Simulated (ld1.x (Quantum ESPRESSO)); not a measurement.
**Ge: generating and testing a PAW potential**

Task: generate the file, and judge it by its errors in other configurations, its logarithmic derivatives, its ghosts and its cutoff.

Method: ld1.x (Quantum ESPRESSO) 7.5, PBE, scalar-relativistic.

## 1. Starting point

Typed settings, in words:

```json
{"element": "germanium (Ge, Z = 32)", "type": "PAW", "frozen core": "[Ar]", "valence charge": "14", "reference configuration": "3d10 4s2 4p2", "partial waves": "4s (bound): rcut 1.14, rcutus 1.54 bohr; 4s channel at 4.45 Ry: rcut 1.14, rcutus 1.54 bohr; 4p (bound): rcut 1.54, rcutus 2.06 bohr; 4p channel at 1.45 Ry: rcut 1.54, rcutus 2.06 bohr; 3d (bound): rcut 0.94, rcutus 1.02 bohr; 3d channel at -0.75 Ry: rcut 0.94, rcutus 1.02 bohr; 4f channel at 0.05 Ry: rcut 1.46, rcutus 1.58 bohr", "local potential": "all-electron potential smoothed inside 1.66 bohr (lloc = -1)", "core correction": "Bessel-smoothed model core, default radius (core density twice the valence density)", "augmentation charge": "BESSEL, radius 0.86 bohr"}
```

An earlier all-electron run gives the scale for the radii.

All-electron outer shells of the reference configuration (PBE, scalar-relativistic, ld1.x):

```
shell  level (eV)  outermost node (bohr)  outermost maximum (bohr)
   3s     -168.49                   0.26                      0.54
   3p     -115.62                   0.23                      0.54
   3d      -29.31                      –                      0.50
   4s      -11.73                   0.77                      1.75
   4p       -3.90                   0.82                      2.22
```

## 2. Generation

File Ge.in:

```
 &input
   title='Ge', zed=32., rel=1, dft='PBE', iswitch=3,
   config='[Ar] 3d10 4s2 4p2 4f-2',
   nld=4, rlderiv=2.25, eminld=-4.0, emaxld=5.0, deld=0.02
 /
 &inputp
   pseudotype=3, lpaw=.true., tm=.true., lloc=-1, rcloc=1.66,
   nlcc=.true., new_core_ps=.true.,
   which_augfun='BESSEL', rmatch_augfun=0.86,
   file_pseudopw='Ge.UPF', file_wfcaegen='ae.wfc', file_wfcncgen='nc.wfc', file_beta='beta', file_chi='chi', file_wfcusgen='us.wfc'
 /
7
4S  1  0   2.00   0.00  1.14  1.54  0.0
4S  1  0   0.00   4.45  1.14  1.54  0.0
4P  2  1   2.00   0.00  1.54  2.06  0.0
4P  2  1   0.00   1.45  1.54  2.06  0.0
3D  3  2  10.00   0.00  0.94  1.02  0.0
3D  3  2   0.00  -0.75  0.94  1.02  0.0
4F  4  3  -2.00   0.05  1.46  1.58  0.0
 &test
   configts(1)='3d10 4s2 4p2'
 /
```

The run is started by

```bash
$ ld1.x < Ge.in > Ge.out
```

The output, Ge.out (without the banner and most projector matrices):

```text
     Program LD1 v.7.5

     !!!!!!!!!!!!!!!!!!! WARNING !!!!!!!!!!!!!!!!!!!!!!!
     Message from routine ld1_readin:
     US requires at least two energies per channel 4F
     !!!!!!!!!!!!!!!!!!!!!!!!!!!!!!!!!!!!!!!!!!!!!!!!!!!
     --------------------------- All-electron run ----------------------------

     Ge
     scalar relativistic calculation

     atomic number is 32.00
     dft =PBE   lsd =0 sic =0 latt =0  beta=0.20 tr2=1.0E-14
     Exchange-correlation= PBE
                           (   1   4   3   4   0   0   0)
     mesh =1207 r(mesh) = 100.41023 a.u. xmin = -7.00 dx = 0.01250
     1 Ry =  13.60569312 eV, c = 137.03599908

     n l     nl                  e(Ry)          e(Ha)          e(eV)
     1 0     1S 1( 2.00)      -805.6314      -402.8157    -10961.1741
     2 0     2S 1( 2.00)      -100.8250       -50.4125     -1371.7939
     2 1     2P 1( 6.00)       -88.1036       -44.0518     -1198.7111
     3 0     3S 1( 2.00)       -12.3839        -6.1919      -168.4909
     3 1     3P 1( 6.00)        -8.4979        -4.2490      -115.6205
     3 2     3D 1(10.00)        -2.1543        -1.0772       -29.3109
     4 0     4S 1( 2.00)        -0.8622        -0.4311       -11.7311
     4 1     4P 1( 2.00)        -0.2863        -0.1431        -3.8953

     final scf error:  3.0E-15 reached in  36 iterations

     Etot =   -4197.669992 Ry,   -2098.834996 Ha,  -57112.209742 eV

     Ekin =    4273.695468 Ry,    2136.847734 Ha,   58146.589038 eV
     Encl =  -10116.689522 Ry,   -5058.344761 Ha, -137644.573051 eV
     Eh   =    1804.321722 Ry,     902.160861 Ha,   24549.047641 eV
     Exc  =    -158.997660 Ry,     -79.498830 Ha,   -2163.273369 eV

     normalization and overlap integrals

     s(1S/1S) =  1.000000  <r> =   0.0470  <r2> =    0.0030  r(max) =   0.0309
     s(2S/2S) =  1.000000  <r> =   0.2100  <r2> =    0.0520  r(max) =   0.1754
     s(2P/2P) =  1.000000  <r> =   0.1837  <r2> =    0.0414  r(max) =   0.1418
     s(3S/3S) =  1.000000  <r> =   0.6242  <r2> =    0.4495  r(max) =   0.5402
     s(3P/3P) =  1.000000  <r> =   0.6470  <r2> =    0.4929  r(max) =   0.5402
     s(3D/3D) =  1.000000  <r> =   0.7365  <r2> =    0.6969  r(max) =   0.5012
     s(4S/4S) =  1.000000  <r> =   2.1162  <r2> =    5.1841  r(max) =   1.7494
     s(4P/4P) =  1.000000  <r> =   2.8993  <r2> =   10.0650  r(max) =   2.2184

     ------------------------ End of All-electron run ------------------------

     --------------------- Generating PAW atomic setup --------------------

      Generating local potential from pseudized AE potential:
      Matching radius rcloc =   1.6600

      Local pseudo, rcloc= 1.664 Estimated cut-off energy=     8.80 Ry

      Computing core charge for nlcc:

       r > 0.29 : true rho core
      Core charge pseudized with two Bessel functions
      Integrated core pseudo-charge :  14.88
      Wfc-us  4S rcutus= 1.544  Estimated cut-off energy=    17.84 Ry
      Wfc-us  4S rcutus= 1.544  Estimated cut-off energy=    26.96 Ry
      Wfc-us  4P rcutus= 2.084  Estimated cut-off energy=    17.07 Ry
      Wfc-us  4P rcutus= 2.084  Estimated cut-off energy=    20.97 Ry
      Wfc-us  3D rcutus= 1.009  Estimated cut-off energy=   114.32 Ry
      Wfc-us  3D rcutus= 1.009  Estimated cut-off energy=   127.39 Ry
      Wfc-us  4F rcutus= 1.583  Estimated cut-off energy=    55.43 Ry

     Required augmentation: BESSEL   radius:    0.860000
     Suggested rho cutoff for augmentation: 204.86 Ry

     Estimated PAW energy = -315.213414 Ryd

     The PAW screened D coefficients
     0.72636     1.03756     0.00000     0.00000     0.00000     0.00000
     0.00000
     1.03756     1.50209     0.00000     0.00000     0.00000     0.00000
     0.00000
     0.00000     0.00000     0.35171     0.41562     0.00000     0.00000
     0.00000
     0.00000     0.00000     0.41562     0.50086     0.00000     0.00000
     0.00000
     0.00000     0.00000     0.00000     0.00000    -7.58896    -4.17865
     0.00000
     0.00000     0.00000     0.00000     0.00000    -4.17865    -2.31021
     0.00000
     0.00000     0.00000     0.00000     0.00000     0.00000     0.00000
    -0.08073

     The PAW descreened D coefficients (US)
     0.24422     0.25626     0.00000     0.00000     0.00000     0.00000
     0.00000
     0.25626     0.29489     0.00000     0.00000     0.00000     0.00000
     0.00000
     0.00000     0.00000    -0.49770    -0.59399     0.00000     0.00000
     0.00000
     0.00000     0.00000    -0.59399    -0.70894     0.00000     0.00000
     0.00000
     0.00000     0.00000     0.00000     0.00000    -4.66806    -2.39301
     0.00000
     0.00000     0.00000     0.00000     0.00000    -2.39301    -1.22046
     0.00000
     0.00000     0.00000     0.00000     0.00000     0.00000     0.00000
    -0.13127

     ------------------- End of pseudopotential generation -------------------

     [... the all-electron block is printed once more ...]


     Computing logarithmic derivative in   2.26038
     Computing logarithmic derivative in   2.26038
     Computing the partial wave expansion
     R is outside the sphere for l=    0 j= 0.00
     R is outside the sphere for l=    0 j= 0.00
     R is outside the sphere for l=    1 j= 0.00
     R is outside the sphere for l=    1 j= 0.00
     R is outside the sphere for l=    2 j= 0.00
     R is outside the sphere for l=    2 j= 0.00
     R is outside the sphere for l=    3 j= 0.00

     ---------------------- Testing the pseudopotential ----------------------

     Ge
     scalar relativistic calculation

     atomic number is 32.00   valence charge is 14.00
     dft = SLA  PW   PBX  PBC   lsd =0 sic =0 latt =0  beta=0.20 tr2=1.0E-14
     mesh =1207 r(mesh) = 100.41023 xmin = -7.00 dx = 0.01250

     n l     nl             e AE (Ry)        e PS (Ry)    De AE-PS (Ry)
     3 2     3D   1(10.00)       -2.15431       -2.15431        0.00000
     1 0     4S   1( 2.00)       -0.86222       -0.86223        0.00000
     2 1     4P   1( 2.00)       -0.28630       -0.28630        0.00000

     eps = 2.4E-15  iter =  4

     Etot =   -4197.669992 Ry,   -2098.834996 Ha,  -57112.209742 eV
     Etotps =  -315.213375 Ry,    -157.606688 Ha,   -4288.696449 eV

     Ekin =     314.095272 Ry,     157.047636 Ha,    4273.483883 eV
     Encl =    -640.924814 Ry,    -320.462407 Ha,   -8720.226331 eV
     Ehrt =     170.613812 Ry,      85.306906 Ha,    2321.319175 eV
     Ecxc =    -158.997646 Ry,     -79.498823 Ha,   -2163.273177 eV
     (Ecc =     -65.344042 Ry,     -32.672021 Ha,    -889.050977 eV)

     ---------------------- End of pseudopotential test ----------------------
```

Wall time 1.6 s (1 thread of Neoverse-V2, shared host). (Generation and the later configuration tests together.)

All-electron and pseudo partial waves u(r) = r·R(r), from the program's wave files:

| r (bohr) | 3d AE | 3d PS | 4p AE | 4p PS |
| --- | --- | --- | --- | --- |
| 0.103 | 0.1767 | 0.0130 | 0.1475 | 0.0048 |
| 0.206 | 0.5966 | 0.0943 | 0.0343 | 0.0191 |
| 0.309 | 0.9363 | 0.2716 | -0.1407 | 0.0423 |
| 0.412 | 1.1113 | 0.5149 | -0.2348 | 0.0733 |
| 0.515 | 1.1517 | 0.7533 | -0.2394 | 0.1108 |
| 0.618 | 1.1091 | 0.9144 | -0.1836 | 0.1535 |
| 0.721 | 1.0246 | 0.9630 | -0.0962 | 0.1997 |
| 0.824 | 0.9232 | 0.9150 | 0.0031 | 0.2477 |
| 0.927 | 0.8192 | 0.8194 | 0.1026 | 0.2961 |
| 1.030 | 0.7196 | 0.7196 | 0.1959 | 0.3434 |
| 1.133 | 0.6279 | 0.6279 | 0.2798 | 0.3884 |
| 1.236 | 0.5455 | 0.5455 | 0.3531 | 0.4303 |
| 1.339 | 0.4724 | 0.4724 | 0.4158 | 0.4684 |
| 1.442 | 0.4083 | 0.4083 | 0.4683 | 0.5023 |
| 1.545 | 0.3524 | 0.3524 | 0.5115 | 0.5319 |
| 1.648 | 0.3039 | 0.3039 | 0.5460 | 0.5571 |
| 1.751 | 0.2618 | 0.2618 | 0.5729 | 0.5780 |
| 1.854 | 0.2255 | 0.2255 | 0.5930 | 0.5947 |
| 1.957 | 0.1941 | 0.1941 | 0.6070 | 0.6073 |
| 2.060 | 0.1670 | 0.1670 | 0.6156 | 0.6156 |
| 2.163 | 0.1436 | 0.1436 | 0.6197 | 0.6197 |
| 2.266 | 0.1235 | 0.1235 | 0.6197 | 0.6197 |
| 2.369 | 0.1062 | 0.1062 | 0.6163 | 0.6163 |
| 2.472 | 0.0912 | 0.0912 | 0.6100 | 0.6100 |
| 2.575 | 0.0784 | 0.0784 | 0.6013 | 0.6013 |
| 2.678 | 0.0673 | 0.0673 | 0.5906 | 0.5906 |

## 3. Configuration tests

File Ge.test.in:

```
 &input
   title='Ge', zed=32., rel=1, dft='PBE', iswitch=2,
   config='[Ar] 3d10 4s2 4p2 4f-2'
 /
 &test
   file_pseudo='Ge.UPF', nconf=8,
   configts(1)='3d10 4s2 4p2',
   configts(2)='3d10 4s2 4p1',
   configts(3)='3d10 4s2 4p0',
   configts(4)='3d10 4s1 4p0',
   configts(5)='3d10 4s1 4p2',
   configts(6)='3d10 4s0 4p4',
   configts(7)='3d10 4s2 4p2.3',
   configts(8)='3d10 4s2 4p1.5'
 /
```

The run is started by

```bash
$ ld1.x < Ge.test.in > Ge.test.out
```

Ge.test.out, the pseudopotential blocks:

```text
     ---------------------- Testing the pseudopotential ----------------------

     Ge
     scalar relativistic calculation

     atomic number is 32.00   valence charge is 14.00
     dft =SLA  PW   PBX  PBC   lsd =0 sic =0 latt =0  beta=0.20 tr2=1.0E-14
     mesh =1207 r(mesh) = 100.41023 xmin = -7.00 dx = 0.01250

     n l     nl             e AE (Ry)        e PS (Ry)    De AE-PS (Ry)
     3 2     3D   1(10.00)       -2.15431       -2.15431        0.00000
     1 0     4S   1( 2.00)       -0.86222       -0.86223        0.00000
     2 1     4P   1( 2.00)       -0.28630       -0.28630        0.00000

     eps = 2.4E-15  iter =  4

     Etot =   -4197.669992 Ry,   -2098.834996 Ha,  -57112.209742 eV
     Etotps =  -315.213375 Ry,    -157.606688 Ha,   -4288.696449 eV

     Ekin =     314.095272 Ry,     157.047636 Ha,    4273.483883 eV
     Encl =    -640.924814 Ry,    -320.462407 Ha,   -8720.226331 eV
     Ehrt =     170.613812 Ry,      85.306906 Ha,    2321.319175 eV
     Ecxc =    -158.997646 Ry,     -79.498823 Ha,   -2163.273177 eV
     (Ecc =     -65.344042 Ry,     -32.672021 Ha,    -889.050977 eV)

     ---------------------- End of pseudopotential test ----------------------

     ---------------------- Testing the pseudopotential ----------------------

     Ge
     [...]
     n l     nl             e AE (Ry)        e PS (Ry)    De AE-PS (Ry)
     3 2     3D   1(10.00)       -2.81637       -2.81670        0.00033
     1 0     4S   1( 2.00)       -1.45956       -1.45956       -0.00001
     2 1     4P   1( 1.00)       -0.82628       -0.82625       -0.00003

     eps = 1.0E-15  iter =  9

     Etot =   -4197.122869 Ry,   -2098.561434 Ha,  -57104.765750 eV
     Etotps =  -314.666193 Ry,    -157.333097 Ha,   -4281.251662 eV
     dEtot_ae =       0.547123 Ry
     dEtot_ps =       0.547182 Ry,   Delta E=      -0.000058 Ry

     [...]
     ---------------------- End of pseudopotential test ----------------------

     ---------------------- Testing the pseudopotential ----------------------

     Ge
     [...]
     n l     nl             e AE (Ry)        e PS (Ry)    De AE-PS (Ry)
     3 2     3D   1(10.00)       -3.61570       -3.61702        0.00132
     1 0     4S   1( 2.00)       -2.14976       -2.14975       -0.00002
     2 1     4P   1( 0.00)       -1.45571       -1.45557       -0.00014

     eps = 6.1E-15  iter =  9

     Etot =   -4195.988126 Ry,   -2097.994063 Ha,  -57089.326796 eV
     Etotps =  -313.531379 Ry,    -156.765690 Ha,   -4265.811728 eV
     dEtot_ae =       1.681865 Ry
     dEtot_ps =       1.681996 Ry,   Delta E=      -0.000131 Ry

     [...]
     ---------------------- End of pseudopotential test ----------------------

     ---------------------- Testing the pseudopotential ----------------------

     Ge
     [...]
     n l     nl             e AE (Ry)        e PS (Ry)    De AE-PS (Ry)
     3 2     3D   1(10.00)       -4.63739       -4.64110        0.00371
     1 0     4S   1( 1.00)       -2.97339       -2.97385        0.00046
     2 1     4P   1( 0.00)       -2.20993       -2.20992       -0.00002

     eps = 6.3E-15  iter =  8

     Etot =   -4193.431031 Ry,   -2096.715516 Ha,  -57054.535744 eV
     Etotps =  -310.973830 Ry,    -155.486915 Ha,   -4231.014502 eV
     dEtot_ae =       4.238961 Ry
     dEtot_ps =       4.239545 Ry,   Delta E=      -0.000584 Ry

     [...]
     ---------------------- End of pseudopotential test ----------------------

     ---------------------- Testing the pseudopotential ----------------------

     Ge
     [...]
     n l     nl             e AE (Ry)        e PS (Ry)    De AE-PS (Ry)
     3 2     3D   1(10.00)       -2.94373       -2.94359       -0.00014
     1 0     4S   1( 1.00)       -1.53157       -1.53168        0.00011
     2 1     4P   1( 2.00)       -0.88375       -0.88377        0.00002

     eps = 5.7E-15  iter =  9

     Etot =   -4196.482228 Ry,   -2098.241114 Ha,  -57096.049396 eV
     Etotps =  -314.025440 Ry,    -157.012720 Ha,   -4272.533763 eV
     dEtot_ae =       1.187763 Ry
     dEtot_ps =       1.187936 Ry,   Delta E=      -0.000172 Ry

     [...]
     ---------------------- End of pseudopotential test ----------------------

     ---------------------- Testing the pseudopotential ----------------------

     Ge
     [...]
     n l     nl             e AE (Ry)        e PS (Ry)    De AE-PS (Ry)
     3 2     3D   1(10.00)       -2.40106       -2.39976       -0.00130
     1 0     4S   1( 0.00)       -0.99555       -0.99567        0.00012
     2 1     4P   1( 4.00)       -0.38263       -0.38266        0.00003

     eps = 8.0E-16  iter = 11

     Etot =   -4196.479660 Ry,   -2098.239830 Ha,  -57096.014458 eV
     Etotps =  -314.022831 Ry,    -157.011415 Ha,   -4272.498267 eV
     dEtot_ae =       1.190331 Ry
     dEtot_ps =       1.190544 Ry,   Delta E=      -0.000213 Ry

     [...]
     ---------------------- End of pseudopotential test ----------------------

     ---------------------- Testing the pseudopotential ----------------------

     Ge
     [...]
     n l     nl             e AE (Ry)        e PS (Ry)    De AE-PS (Ry)
     3 2     3D   1(10.00)       -1.99138       -1.99135       -0.00002
     1 0     4S   1( 2.00)       -0.70960       -0.70960        0.00001
     2 1     4P   1( 2.30)       -0.14906       -0.14906        0.00000

     eps = 2.2E-15  iter =  8

     Etot =   -4197.734933 Ry,   -2098.867466 Ha,  -57113.093307 eV
     Etotps =  -315.278318 Ry,    -157.639159 Ha,   -4289.580045 eV
     dEtot_ae =      -0.064941 Ry
     dEtot_ps =      -0.064943 Ry,   Delta E=       0.000002 Ry

     [...]
     ---------------------- End of pseudopotential test ----------------------

     ---------------------- Testing the pseudopotential ----------------------

     Ge
     [...]
     n l     nl             e AE (Ry)        e PS (Ry)    De AE-PS (Ry)
     3 2     3D   1(10.00)       -2.46527       -2.46538        0.00011
     1 0     4S   1( 2.00)       -1.14653       -1.14653        0.00000
     2 1     4P   1( 1.50)       -0.54268       -0.54267       -0.00001

     eps = 1.9E-15  iter =  8

     Etot =   -4197.464058 Ry,   -2098.732029 Ha,  -57109.407861 eV
     Etotps =  -315.007414 Ry,    -157.503707 Ha,   -4285.894203 eV
     dEtot_ae =       0.205934 Ry
     dEtot_ps =       0.205961 Ry,   Delta E=      -0.000027 Ry

     [...]
     ---------------------- End of pseudopotential test ----------------------
```

Excitation and ionisation energies from 3d10 4s2 4p2, with the error of the potential.

```csv
valence configuration,charge,ΔE all-electron (eV),error AE − PS (meV)
3d10 4s2 4p1,+1,7.444,-0.8
3d10 4s2 4p0,+2,22.883,-1.8
3d10 4s1 4p0,+3,57.674,-7.9
3d10 4s1 4p2,+1,16.160,-2.3
3d10 4s0 4p4,0,16.195,-2.9
3d10 4s2 4p2.3,-0.3,-0.884,0.0
3d10 4s2 4p1.5,+0.5,2.802,-0.4
```

## 4. Does it scatter like the atom?

Taken from the files of the generation run. The phase is arctan(r·u′/u) with u = r·R, unwrapped, with energies in Ry. A pole is an energy at which the radial function vanishes at the test radius. The pseudo phase is shifted by a multiple of π to meet the all-electron one at the reference energy. Levels narrower than the energy grid can be missing from the poles. The last column is the largest difference on the grid between −1 and +1 Ry.

| channel | radius (bohr) | reference (Ry) | poles AE | poles PS | window around the reference with phases within 0.05 rad (Ry) | largest difference near zero (rad) |
| --- | --- | --- | --- | --- | --- | --- |
| s | 2.26 | -0.86 | 0.89 | 0.89 | the whole range | 0.000 |
| p | 2.26 | -0.29 | 2.23 | 2.23 | the whole range | 0.000 |
| d | 2.26 | -2.15 | -2.10, 4.58 | -2.10, 4.61 | the whole range | 0.000 |
| f | 2.26 | 0.05 | none | none | the whole range | 0.000 |

Phases (rad) along the scan:

| E (Ry) | s AE | s PS | p AE | p PS |
| --- | --- | --- | --- | --- |
| -4.00 | 1.290 | 1.290 | 1.321 | 1.321 |
| -3.52 | 1.258 | 1.257 | 1.299 | 1.299 |
| -3.04 | 1.210 | 1.210 | 1.271 | 1.271 |
| -2.56 | 1.135 | 1.135 | 1.232 | 1.232 |
| -2.08 | 0.997 | 0.997 | 1.177 | 1.177 |
| -1.60 | 0.674 | 0.673 | 1.087 | 1.087 |
| -1.12 | -0.200 | -0.200 | 0.922 | 0.922 |
| -0.64 | -1.035 | -1.035 | 0.545 | 0.545 |
| -0.16 | -1.342 | -1.342 | -0.295 | -0.295 |
| 0.32 | -1.479 | -1.479 | -1.000 | -1.000 |
| 0.80 | -1.559 | -1.560 | -1.292 | -1.292 |
| 1.28 | -1.616 | -1.616 | -1.431 | -1.431 |
| 1.76 | -1.663 | -1.663 | -1.514 | -1.514 |
| 2.24 | -1.707 | -1.707 | -1.572 | -1.572 |
| 2.72 | -1.754 | -1.754 | -1.618 | -1.619 |
| 3.20 | -1.810 | -1.810 | -1.660 | -1.660 |
| 3.68 | -1.884 | -1.884 | -1.701 | -1.702 |
| 4.16 | -1.998 | -1.998 | -1.746 | -1.749 |
| 4.64 | -2.202 | -2.202 | -1.801 | -1.809 |

## 5. Cutoff and ghost test in a Bessel basis

A separate test, outside the generator: the pseudo-atom's Hamiltonian at the reference potential is diagonalised in spherical Bessel functions j_l(qr) that vanish at 20 bohr, with q² up to the cutoff.

All-electron valence levels (Ry): 4s -0.8622, 4p -0.2863, 3d -2.1543. The lowest levels of each channel (Ry) by cutoff; the last column sums, over occupied levels, occupation times the distance from the level at 400 Ry. A positive value at high cutoff is not a bound level.

| cutoff (Ry) | s #1 | p #1 | d #1 | f #1 | Σ f·Δε (mRy) |
| --- | --- | --- | --- | --- | --- |
| 8 | -0.8283 | -0.2846 | 0.0519 | 0.1080 | 22134.1 |
| 21 | -0.8619 | -0.2863 | 0.0443 | 0.1080 | 21987.0 |
| 50 | -0.8622 | -0.2863 | -1.5331 | 0.1080 | 6212.4 |
| 90 | -0.8622 | -0.2863 | -2.1428 | 0.1080 | 116.0 |
| 160 | -0.8622 | -0.2863 | -2.1538 | 0.1080 | 5.3 |
| 180 | -0.8622 | -0.2863 | -2.1542 | 0.1080 | 2.0 |
| 260 | -0.8622 | -0.2863 | -2.1543 | 0.1080 | 0.5 |
| 350 | -0.8622 | -0.2863 | -2.1543 | 0.1080 | 0.1 |
| 400 | -0.8622 | -0.2863 | -2.1544 | 0.1080 | 0.0 |

The sum stays within 10 mRy from 160 Ry and within 1 mRy from 260 Ry. The sum leaves out empty levels, which can need more. Ghost test: no level below the all-electron spectrum of its channel (s, p, d, f tested).

## 6. Results

```
                                                quantity                       value
               cutoffs for 10 and 1 mRy, occupied levels           160 Ry and 260 Ry
                                            bound ghosts                  none found
                            largest test error (AE − PS)  -7.9 meV, for 3d10 4s1 4p0
largest phase difference near zero energy, channels read                   0.000 rad
         lowest eigenvalue of the overlap (Bessel basis)                   0.534 (s)
```

**Reading.** The worst unpolarised test, 3d10 4s1 4p0, is off by 7.9 meV on 57.7 eV; by total energies transferability rates as good. By its cutoff, 160 Ry for the looser tolerance, it is very hard. The slowest occupied level is 3d: taken alone it needs 160 Ry to come within 1 mRy, against 18 Ry for 4s. No bound ghost shows below the valence levels. Near zero energy the phases of the channels with partial waves agree within 0.001 rad.
